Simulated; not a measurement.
# GdOsS3: a trial structure relaxed

Aim: relax a trial structure of GdOsS3 and see where it ends.

Program: an electronic-structure code. Level of theory: DFT PBE, scalar-relativistic, plane waves, PAW. These are calculated values, not measurements.

1 further run of the same task is left out (it didn't finish).

**1. The system as given**

It takes space group P6/mmm (No. 191, hexagonal). Conventional cell: a = 5.196 Å, b = 5.196 Å, c = 5.254 Å, α = 90.00°, β = 90.00°, γ = 120.00°. Around Gd (site symmetry 6/mmm) lie 6 S at 2.60 Å and 2 Os at 2.63 Å. Os (site symmetry 6/mmm) is surrounded by 2 Gd at 2.63 Å. S (site symmetry mmm) has 4 S at 2.60 Å and 2 Gd at 2.60 Å as nearest neighbours.

Coordinates:

```xyz
5
Lattice="5.1962 0.0000 0.0000 -2.5981 4.5001 0.0000 0.0000 0.0000 5.2541" Properties=species:S:1:pos:R:3 pbc="T T T"
Gd    0.0000    0.0000    0.0000
Os    0.0000    0.0000    2.6271
S     2.5981    0.0000    0.0000
S    -1.2991    2.2500    0.0000
S     1.2991    2.2500    0.0000
```

A structure generator made this guess: random cell by space group and Wyckoff sites (P6/mmm, No. 191). The dimensions are guesses.

**2. A first look at the guess**

The input, input.yaml:

```yaml
crystal:
  lattice:
    - [5.19621398, 0.0, 0.0]
    - [-2.59810699, 4.50005331, 0.0]
    - [0.0, 0.0, 5.25414141]
  atoms:
    - { symbol: Gd, position: [0.0, 0.0, 0.0], spin: -7.0 }
    - { symbol: Os, position: [0.0, 0.0, 0.5], spin: 1.0 }
    - { symbol: S, position: [0.5, 0.0, 0.0] }
    - { symbol: S, position: [0.0, 0.5, 0.0] }
    - { symbol: S, position: [0.5, 0.5, 0.0] }
basis:
  ecutwfc: 420
kpoints:
  mp_grid: { grid: [6, 6, 4] }
hamiltonian:
  xc: pbe
scf:
  occupations: { method: gaussian, width: 0.1 }
  lower_state_search: "off"
output:
  forces: true
  stress: true
  eigenvalues: true
  populations: true
magnetization:
  spin_polarized: true
```

Run with:

```console
dft run input.yaml --threads 1 --pin off --max-ram 2560MiB --backend cpu --events-out ev --progress --plain --runs-dir out
```

The program printed, shortened:

```text
[...]
SCF converged after 17 iterations
Magnetization: -3.5080 μB (24.2460 up, 27.7540 down)
Absolute magnetization: 10.2300 μB (∫|ρ↑−ρ↓|, with the PAW one-centre terms)
Spin contamination: 3.3402 ħ² per cell (⟨S²⟩ above its minimum at these occupations)
Per-site moments (μB) at R_I (Å): [(-6.745225939320182, 1.0717191333535843), (2.2177871009861727, 1.0836666658125), (0.09776736585172141, 1.0717191333535843), (0.09776736585171719, 1.0717191333535843), (0.0977673658517194, 1.0717191333535843)]
Free energy (F): -23418.054764 eV
[...]
E sigma→0 (E₀):  -23418.046174 eV
Entropy (-TS):   -0.017180 eV (-3.436 meV/atom)
Fermi energy:    7.985558 eV
[...]
--- Forces (eV/Å), atoms counted from 1 ---
  atom   1  Gd     0.00000000     0.00000000     0.00000000
  atom   2  Os     0.00000000     0.00000000     0.00000000
  atom   3  S     -0.00000000    -0.00000000     0.00000000
  atom   4  S      0.00000000    -0.00000000     0.00000000
  atom   5  S      0.00000000     0.00000000     0.00000000
[...]
--- Stress (GPa, compression-positive) ---
       12.119881       0.000000       0.000000
        0.000000      12.119881       0.000000
        0.000000       0.000000       3.918690
  P = ⅓ Tr σ = 9.3862 GPa (93.862 kbar)
--- Band table (eV; the first three rows and the last of 42) ---
[...]
--- Löwdin populations: 5 sites ---
  site symbol       q [e]    m [muB]
     0     Gd     18.2862    -6.8684
     1     Os     15.5318     3.0292
     2      S      5.9855     0.1102
     3      S      5.9855     0.1102
     4      S      5.9855     0.1102
  spilling = 0.004334 (of n_electrons = 52.000000)
```

Wall time 18 s (1 thread of Arm Neoverse V2, shared host); peak memory 0.47 GiB.

Site by site:

```tsv
atom	moment in the atom's sphere (μB)	Löwdin electrons
Gd1	-6.75	18.29
Os2	2.22	15.53
S3	0.10	5.99
S4	0.10	5.99
S5	0.10	5.99
```

The Löwdin counts miss 0.23 of the 52 electrons, which the atomic orbitals do not span, so they are no charges.

Read-out: pressure 9.4 GPa, largest force 0.00 eV/Å, gap on this mesh none (metal). A cheap, loose relaxation comes first.

**3. A loose first relaxation**

input.yaml: that of step 2 with these lines changed.

```diff
@@ -27 +27,6 @@
   spin_polarized: true
+relax:
+  adjacent_minimum: "off"
+  f_tol: 0.04
+  max_steps: 70
+  cell: { stress_tol: 0.4 }
```

Run with:

```console
dft run input.yaml --threads 1 --pin off --max-ram 2560MiB --backend cpu --events-out ev --progress --plain --runs-dir out
```

The program printed:

```text
Warning: RAYON_NUM_THREADS=1 ignored (pool sized by the plan → 1); use --threads N
Gd: projections on atomic orbitals take those of the free atom [Kr 4d10] 4f7 5s2 5p6 5d1 6s2, of charge +0.00 (hamiltonian.pseudopotentials.projection_atoms); the dataset's partial waves leave at most 2.5e-4 of an orbital's norm unspanned inside its sphere
Engine: dft, aarch64-unknown-linux-gnu
Pseudopotentials: kind: paw
Pseudopotential: Gd, paw, valence charge 18, recommended cutoff 420 eV (normal), Gd.paw
Pseudopotential: Os, paw, valence charge 16, recommended cutoff 420 eV (normal), Os.paw
Pseudopotential: S, paw, valence charge 6, recommended cutoff 420 eV (normal), S.paw
Functional definition: PBE
  parameter kappa = 0.804
  parameter beta = 0.06672455060314922
  exchange = pbe_x(kappa = kappa, mu = beta*pi^2/3)
  correlation = pbe_c(beta = beta)
Crystal: 5 atoms, lattice volume = 122.859 Å³
Basis set: ecut = 420 eV, 2411 PW (Γ), exchange–correlation on 72×72×72 points (8 copies of the dense FFT grid, shifted against one another)
Bands: 36, of which v1, the nominal top of the filled ones, is band 26 counted from 1 (25 counted from 0)
Symmetry: 24 space group operations
Space group: P6/mmm (ITA 191), of the structure as read, at distance tolerance 5.0e-5 Å
Magnetic group: BNS 191.233 (UNI 1463), of the structure as read, at distance tolerance 5.0e-5 Å
k-points: 21 of 144
Non-local potential: Gd, projectors of the file, l = 0: 3, l = 1: 2, l = 2: 2, l = 3: 3
Non-local potential: Os, projectors of the file, l = 0: 3, l = 1: 2, l = 2: 2, l = 3: 1
Non-local potential: S, projectors of the file, l = 0: 2, l = 1: 2, l = 2: 2
PAW form: soft (Blöchl's): semilocal exchange-correlation on the pseudo side does not see the compensation charge
PAW one-centre angular grid: Gd, 590 points (default); XC on 64 Gauss nodes
PAW one-centre angular grid: Os, 590 points (default); XC on 64 Gauss nodes
PAW one-centre angular grid: S, 110 points (default); XC on 64 Gauss nodes
Initial density: superposition of atomic densities (chi_scale 0.1, normalization cell, long waves kept (reshape's long-wave potential 0.00 eV rms))
Starting moments: Σ|m| = 8 μB on 2 of 5 sites
Initial wavefunctions: pseudopotential atomic-orbital guess
Functional: x = pbe(κ = 0.804, μ = 0.2195149727645171), c = pbe(β = 0.06672455060314922)
SCF iter   1: F=—  HF=-23428.035082 eV  |F-HF|=—  |Δ(HF+E_count)|=         —  Δρ=3.95e-1 (↑3.95e-1 ↓1.42e-1)  dr2=5.16e2  dr2_m=2.18e1  M=-0.623 μB ∫|m|=1.318 μB  β_m=0.03  ethr=3.10e-3  ⟨swp⟩=5.9  Hψ=6022  notcnv=0
Mixer restart at iter 1: flushing history
preconditioner: auto → Kerker (q_TF=auto, 2.364 Å⁻¹)  [metal: Δε(μ)=0.068 eV  Ē_g=7.680 eV  σ=0.100 eV  W_gap=0.37  n_scr=20 (ndim 8)  ℏωp=20.9 eV  f_vac=0.082  D(μ)=3.60/eV (n_scr^D=20)]
spin=Collinear: Kerker preconditioning applied to the charge; magnetization (m = ρ↑ − ρ↓) channel mixes plain (no charge-response kernel on spin).
SCF iter   2: F=—  HF=-23418.038021 eV  |F-HF|=—  |Δ(HF+E_count)|=    1.00e1  Δρ=1.22e-1 (↑8.79e-2 ↓1.22e-1)  dr2=7.65e1  dr2_m=4.73e0  M=-4.616 μB ∫|m|=5.819 μB  β_m=0.09  ethr=3.10e-3  ⟨swp⟩=3.1  Hψ=3244  notcnv=0  defer=117
Mixer restart at iter 2: flushing history
SCF iter   3: F=—  HF=-23417.273597 eV  |F-HF|=—  |Δ(HF+E_count)|=   7.64e-1  Δρ=1.47e-1 (↑1.47e-1 ↓8.41e-2)  dr2=6.15e0  dr2_m=1.43e1  M=-4.388 μB ∫|m|=8.990 μB  β_m=0.22  ethr=3.10e-3  ⟨swp⟩=3.8  Hψ=3042  notcnv=0  defer=67
Mixer restart at iter 3: flushing history
SCF iter   4: F=—  HF=-23416.763865 eV  |F-HF|=—  |Δ(HF+E_count)|=   5.10e-1  Δρ=1.16e-1 (↑1.16e-1 ↓7.79e-2)  dr2=4.91e0  dr2_m=9.94e0  M=-4.154 μB ∫|m|=9.298 μB  β_m=0.56  ethr=3.10e-3  ⟨swp⟩=2.5  Hψ=2296  notcnv=0  defer=47
Mixer restart at iter 4: flushing history
SCF iter   5: F=—  HF=-23415.875147 eV  |F-HF|=—  |Δ(HF+E_count)|=   8.89e-1  Δρ=5.38e-2 (↑5.38e-2 ↓4.56e-2)  dr2=4.43e0  dr2_m=2.34e0  M=-3.672 μB ∫|m|=9.554 μB  β_m=1.00  ethr=3.10e-3  ⟨swp⟩=2.2  Hψ=2845  notcnv=0  defer=47
SCF iter   6: F=—  HF=-23415.694448 eV  |F-HF|=—  |Δ(HF+E_count)|=   1.81e-1  Δρ=1.91e-2 (↑1.91e-2 ↓1.69e-2)  dr2=2.52e0  dr2_m=8.82e-2  M=-3.496 μB ∫|m|=9.878 μB  β_m=1.00  ethr=3.10e-3  ⟨swp⟩=2.0  Hψ=3032  notcnv=0  defer=90
SCF iter   7: F=—  HF=-23416.385204 eV  |F-HF|=—  |Δ(HF+E_count)|=   6.91e-1  Δρ=1.19e-2 (↑1.19e-2 ↓6.03e-3)  dr2=4.60e-1  dr2_m=4.64e-2  M=-3.562 μB ∫|m|=10.044 μB  β_m=0.30  ethr=3.10e-3  ⟨swp⟩=2.7  Hψ=2563  notcnv=0  defer=90
Mixer restart at iter 7: flushing history
spin-set hold released at iteration 7 (site moments contracting): the magnetisation degrees of freedom join the quasi-Newton model from the next iteration; the mixer history was flushed
SCF iter   8: F=—  HF=-23417.239168 eV  |F-HF|=—  |Δ(HF+E_count)|=   8.54e-1  Δρ=7.66e-3 (↑7.66e-3 ↓4.82e-3)  dr2=2.74e-1  dr2_m=2.56e-2  M=-3.535 μB ∫|m|=10.093 μB  β_m=0.65  ethr=8.85e-4  ⟨swp⟩=2.2  Hψ=2572  notcnv=0  defer=90
SCF iter   9: F=—  HF=-23418.143283 eV  |F-HF|=—  |Δ(HF+E_count)|=   9.04e-1  Δρ=9.32e-3 (↑7.69e-3 ↓9.32e-3)  dr2=3.79e-1  dr2_m=2.13e-3  M=-3.578 μB ∫|m|=10.163 μB  β_m=0.49  ethr=5.27e-4  ⟨swp⟩=2.9  Hψ=3130  notcnv=0  defer=96
SCF iter  10: F=—  HF=-23418.047667 eV  |F-HF|=—  |Δ(HF+E_count)|=   9.56e-2  Δρ=2.09e-3 (↑2.09e-3 ↓1.81e-3)  dr2=6.07e-2  dr2_m=1.01e-3  M=-3.533 μB ∫|m|=10.203 μB  β_m=0.71  ethr=5.27e-4  ⟨swp⟩=2.9  Hψ=3225  notcnv=0  defer=90
SCF iter  11: F=—  HF=-23418.045962 eV  |F-HF|=—  |Δ(HF+E_count)|=   1.71e-3  Δρ=1.23e-3 (↑1.16e-3 ↓1.23e-3)  dr2=2.92e-2  dr2_m=8.74e-5  M=-3.519 μB ∫|m|=10.221 μB  β_m=0.86  ethr=1.17e-4  ⟨swp⟩=1.7  Hψ=1690  notcnv=0  defer=90
SCF iter  12: F=—  HF=-23418.051507 eV  |F-HF|=—  |Δ(HF+E_count)|=   5.55e-3  Δρ=1.09e-3 (↑1.09e-3 ↓8.06e-4)  dr2=8.30e-3  dr2_m=6.86e-5  M=-3.504 μB ∫|m|=10.229 μB  β_m=0.92  ethr=5.62e-5  ⟨swp⟩=2.1  Hψ=2204  notcnv=0  defer=90
SCF iter  13: F=—  HF=-23418.053695 eV  |F-HF|=—  |Δ(HF+E_count)|=   2.19e-3  Δρ=3.62e-4 (↑3.14e-4 ↓3.62e-4)  dr2=1.01e-3  dr2_m=2.27e-5  M=-3.504 μB ∫|m|=10.234 μB  β_m=0.85  ethr=1.60e-5  ⟨swp⟩=2.0  Hψ=2183  notcnv=0  defer=90
SCF iter  14: F=—  HF=-23418.054453 eV  |F-HF|=—  |Δ(HF+E_count)|=   7.58e-4  Δρ=1.52e-4 (↑1.52e-4 ↓1.25e-4)  dr2=8.52e-5  dr2_m=8.56e-6  M=-3.506 μB ∫|m|=10.233 μB  β_m=0.92  ethr=1.94e-6  ⟨swp⟩=2.0  Hψ=1988  notcnv=0  defer=90
SCF iter  15: F=—  HF=-23418.054730 eV  |F-HF|=—  |Δ(HF+E_count)|=   2.77e-4  Δρ=6.76e-5 (↑3.40e-5 ↓6.76e-5)  dr2=8.60e-6  dr2_m=1.90e-6  M=-3.508 μB ∫|m|=10.231 μB  β_m=0.96  ethr=1.64e-7  ⟨swp⟩=2.0  Hψ=2409  notcnv=0  defer=90
SCF iter  16: F=—  HF=-23418.054762 eV  |F-HF|=—  |Δ(HF+E_count)|=   3.19e-5  Δρ=1.88e-5 (↑1.88e-5 ↓7.41e-6)  dr2=8.81e-7  dr2_m=6.67e-8  M=-3.508 μB ∫|m|=10.231 μB  β_m=0.98  ethr=1.65e-8  ⟨swp⟩=2.4  Hψ=2408  notcnv=0  defer=90
SCF iter  17: F=-23418.054764 eV  HF=-23418.054764 eV  |F-HF|=1.25e-7  |Δ(HF+E_count)|=   2.37e-6  Δρ=3.86e-6 (↑2.36e-6 ↓3.86e-6)  dr2=4.02e-8  dr2_m=4.17e-9  M=-3.508 μB ∫|m|=10.231 μB  ethr=1.92e-10  ⟨swp⟩=10.0  Hψ=7691  notcnv=0
SCF 1 converged in 17 iterations: F = -23418.054764 eV  dr2 = 4.02e-8
relax step   1: F+E_penalty+E_count = -23418.05476439 eV  Δ(F+E_penalty+E_count) = +0.000e0 eV  max|allowed force component| = 3.622e-30 eV/Å  Δτ_max = 0.0000 Å  P = +9.386 GPa  Ω = 122.859 Å³  (17 SCF iters, dr2 threshold 1.00e-7 eV, accepted)
[... 22 lines left out ...]
relax step   2: F+E_penalty+E_count = -23418.61364474 eV  Δ(F+E_penalty+E_count) = -5.589e-1 eV  max|allowed force component| = 6.574e-31 eV/Å  Δτ_max = 0.0000 Å  P = +1.280 GPa  Ω = 140.109 Å³  energy of the carried Pulay correction = -1.994e-3 eV  (11 SCF iters, dr2 threshold 5.00e-7 eV, accepted)
[... 17 lines left out ...]
relax step   3: F+E_penalty+E_count = -23418.64007815 eV  Δ(F+E_penalty+E_count) = -2.643e-2 eV  max|allowed force component| = 8.875e-31 eV/Å  Δτ_max = 0.0000 Å  P = -0.052 GPa  Ω = 145.684 Å³  energy of the carried Pulay correction = -2.524e-3 eV  (10 SCF iters, dr2 threshold 5.00e-7 eV, accepted)
[... 15 lines left out ...]
relax step   4: F+E_penalty+E_count = -23418.64576582 eV  Δ(F+E_penalty+E_count) = -5.688e-3 eV  max|allowed force component| = 9.466e-31 eV/Å  Δτ_max = 0.0000 Å  P = +0.028 GPa  Ω = 145.684 Å³  stress off target by 6.67e-2 GPa  SCF on the basis re-selected at this cell (its energy is not comparable with the rows above)  (10 SCF iters)
basis re-selected at this cell: Δ(F+E_penalty+E_count) = -5.688e-3 eV, ΔP = +0.080 GPa vs the last step (what re-selecting the basis moved, of the pressure what is left beyond the Pulay correction that the steps carried, after the strain that the cell walked since its last selection, with what the two solves' SCF thresholds leave and, on support functions, any second-order correction that the steps lacked; it is no measure of the basis error at this ecutwfc). The dense FFT grid was sized anew with the basis: this SCF ran on 40×40×40 points, the steps before it on 36×36×36, so part of this shift can come from that change (see relax.cell in the input reference). This SCF's stress stands 6.67e-2 GPa from its target on what of the cell is left free (relax.cell.stress_tol is 4.00e-1 GPa) and its largest allowed force component is 9.47e-31 eV/Å (relax.f_tol is 4.00e-2 eV/Å): within both
SCF converged after 10 iterations
Magnetization: -3.0903 μB (24.4549 up, 27.5451 down)
Absolute magnetization: 10.7966 μB (∫|ρ↑−ρ↓|, with the PAW one-centre terms)
Spin contamination: 3.7924 ħ² per cell (⟨S²⟩ above its minimum at these occupations)
Per-site moments (μB) at R_I (Å): [(-6.839583218718849, 1.1310425541125941), (2.632189089650312, 1.1537301185296147), (0.1308782608378653, 1.1310425541125941), (0.13087826083786241, 1.1310425541125941), (0.13087826083786314, 1.1310425541125941)]
Free energy (F): -23418.645766 eV
Harris-Foulkes:  -23418.645766 eV  (|F-HF|=1.33e-8)
Internal energy: -23418.622838 eV  (E = F + TS)
E sigma→0 (E₀):  -23418.634302 eV
Entropy (-TS):   -0.022927 eV (-4.585 meV/atom)
Fermi energy:    5.919846 eV
--- Per-component energies (eV) ---
  E_band       = -485.676776
  E_kinetic    = 1282.818658
  E_local      = -5727.296926  (includes V_loc(G=0)·N_el)
  E_nonlocal   = 376.006172
  E_hartree    = 2352.240138
  E_xc         = -786.383550
  E_vxc        = -792.405985  (∫ρ·V_xc dr)
  E_paw        = -17262.539627  (= ΣΔE_a)
  E_vpaw       = -329.279873  (= ΣTr[D̂ρ^β])
  E_aug_tail   = -0.000061  (compensation charges beyond the density's cutoff)
  E_ewald      = -3653.467642
  E_smearing   = -0.022927  (= −TS)
  E_closure    = -0.000000  (closes the sum)
  Σ components = -23418.645766   (vs F -23418.645766, Δ=0.00e0)
--- Forces (eV/Å), atoms counted from 1 ---
  atom   1  Gd     0.00000000    -0.00000000     0.00000000
  atom   2  Os     0.00000000    -0.00000000     0.00000000
  atom   3  S     -0.00000000     0.00000000     0.00000000
  atom   4  S      0.00000000     0.00000000     0.00000000
  atom   5  S     -0.00000000     0.00000000     0.00000000
  max |Σ_I F_I| component: 2.50e-30 eV/Å
--- Stress (GPa, compression-positive) ---
        0.009172      -0.000000       0.000000
        0.000000       0.009172       0.000000
        0.000000       0.000000       0.066704
  P = ⅓ Tr σ = 0.0283 GPa (0.283 kbar)
--- Band table (eV; the first three rows and the last of 42) ---
  k-point 0 ↑: bands = ["-80.1711", "-40.0858", "-40.0858", "-39.2690", "-34.8965", "-13.3456", "-13.3456", "-13.3217", "-8.0939", "-5.2136", "-5.2136", "0.0447", "2.4828", "2.4828", "2.7311", "2.8555", "3.7539", "3.7539", "3.7545", "3.9127", "3.9127", "5.1867", "5.1867", "6.0374", "7.6522", "7.6522", "7.6877", "7.8646", "7.8646", "7.9043", "8.6881", "8.7402", "8.7402", "10.2307", "10.2307", "10.5188"]
[... 3 lines left out ...]
--- Relaxed structure (3 steps of the walk, 3 accepted, 1 SCFs on fresh bases) ---
  F+E_penalty+E_count = -23418.64576582 eV   max|allowed force component| = 9.466e-31 eV/Å   (the final SCF, on the basis selected at the relaxed cell)
  cell:  # Å, volume = 145.6837 Å³
    - [5.483842686606517, 1.3420461152627588e-34, 0.0]
    - [-2.7419213433032583, 4.749147076958749, 0.0]
    - [0.0, 0.0, 5.593842998931466]
  atoms:
    - { symbol: Gd, position: [-2.4385018516351746e-34, 1.4640460673327042e-34, 0.0] }
    - { symbol: Os, position: [-1.1750487895869723e-34, 3.744819417050766e-36, 0.49999999999999994] }
    - { symbol: S, position: [0.5, 3.9409766246105684e-35, 0.0] }
    - { symbol: S, position: [0.0, 0.5, 0.0] }
    - { symbol: S, position: [0.5, 0.5, 0.0] }
--- Löwdin populations: 5 sites ---
  site symbol       q [e]    m [muB]
     0     Gd     17.9374    -6.9715
     1     Os     15.6123     3.4307
     2      S      6.0927     0.1505
     3      S      6.0927     0.1505
     4      S      6.0927     0.1505
  spilling = 0.003314 (of n_electrons = 52.000000)
```

Wall time 64 s (1 thread of Arm Neoverse V2, shared host); peak memory 0.53 GiB.

Step by step:

```csv
step,energy from step 1 (eV/cell),largest force component (eV/Å),pressure (GPa),volume (Å³)
1,0.0000,0.0000,9.39,122.86
2,-0.5589,0.0000,1.28,140.11
3,-0.5853,0.0000,-0.05,145.68
4,-0.5910,0.0000,0.03,145.68
```

Step 1 is the start. Step 4 repeats the geometry before it on a plane-wave basis chosen anew for that cell, so its energy need not be comparable with the rows above.

|  | before | after | change |
| --- | --- | --- | --- |
| a (Å) | 5.196 | 5.484 | +5.5 % |
| b (Å) | 5.196 | 5.484 | +5.5 % |
| c (Å) | 5.254 | 5.594 | +6.5 % |
| volume (Å³/atom) | 24.57 | 29.14 | +18.6 % |
| shortest distance (Å) | 2.598 | 2.742 | +5.5 % |
| space group (0.01 Å) | P6/mmm | P6/mmm | same |

Forces and stress were held to the start's 24 operations: a distortion of lower symmetry was not tested.

Site by site:

```tsv
atom	moment in the atom's sphere (μB)	Löwdin electrons
Gd1	-6.84	17.94
Os2	2.63	15.61
S3	0.13	6.09
S4	0.13	6.09
S5	0.13	6.09
```

The Löwdin counts miss 0.17 of the 52 electrons, which the atomic orbitals do not span, so they are no charges.

[end of part 1 of 2]
